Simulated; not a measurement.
# SnN₂H₅+: two torsions

The runs use an electronic-structure code; RKS r2SCAN-D4/def2-SVP.

## Step 1: The starting structure

SMILES `[NH2][SnH+][NH2]`, 8 atoms, charge 1, spin multiplicity 1.

Atoms are counted from 1 here; the program's logs count them from 0.

Bond lengths: N1–Sn2 1.972 Å, N1–H4 1.026 Å, N1–H5 1.026 Å, Sn2–N3 1.972 Å, Sn2–H6 1.697 Å, N3–H7 1.026 Å, N3–H8 1.026 Å. Angles: Sn2–N1–H4 121.6°, Sn2–N1–H5 120.2°, H4–N1–H5 112.9°, N1–Sn2–N3 114.8°, N1–Sn2–H6 121.6°, N3–Sn2–H6 121.5°, Sn2–N3–H7 120.2°, Sn2–N3–H8 121.7°, H7–N3–H8 112.9°.

As a file:

```xyz
8
H5N2Sn
N    -0.98863    0.73395   -1.16918
Sn    0.07492    0.53086    0.47918
N     1.03839   -1.18259    0.63647
H    -1.30596   -0.07918   -1.70820
H    -1.58722    1.55724   -1.29851
H     0.47168    1.86430    1.45009
H     1.55268   -1.40890    1.49500
H     0.74415   -2.01568    0.11516
```

This geometry comes from a loose relaxation at PBE in a small basis, which is not shown.

## Step 3: Setting up the map

First coordinate, dihedral H4–N1–Sn2–N3: 12 values from −180 to 150 °, periodic. Second coordinate, dihedral N1–Sn2–N3–H7: 12 values from −180 to 150 °, periodic.

Energies count from the relaxed molecule at the same level. Points are written as (first, second).

(The set-up runs are not shown.)

## Step 4: Grid point (−180°, −60°)

The input, input.yaml:

```yaml
crystal:
  periodic: [false, false, false]
  atoms:
    - { symbol: "N", position_ang: [-0.804717, 0.116929, -1.316941] }
    - { symbol: Sn, position_ang: [-0.064673, 0.416957, 0.461279] }
    - { symbol: "N", position_ang: [1.501567, -0.667549, 0.874145] }
    - { symbol: H, position_ang: [-1.608472, 0.734387, -1.410111] }
    - { symbol: H, position_ang: [-0.589554, -0.652998, -1.953627] }
    - { symbol: H, position_ang: [-0.314206, 1.943322, 1.142779] }
    - { symbol: H, position_ang: [1.170309, -1.626639, 0.794674] }
    - { symbol: H, position_ang: [1.938169, -0.558826, 1.792015] }
total_charge: 1
basis:
  gaussian: { orbitals: def2-SVP }
hamiltonian:
  xc: r2scan
  dispersion: d4
output:
  forces: true
relax:
  f_tol: 0.02
  max_steps: 50
  escape_saddle: false
  constraints: [{ sites: [3, 0, 1, 2] }, { sites: [0, 1, 2, 6] }]
scf:
  lower_state_search: "off"
```

On the command line:

```
dft run input.yaml --threads 1 --pin off --max-ram 2560MiB --backend cpu --events-out ev --progress --plain --runs-dir out
```

Q: Estimate wall time and peak memory on 1 thread of Arm Neoverse V1, shared host.

About 16 s, with a peak of 0.11 GiB.
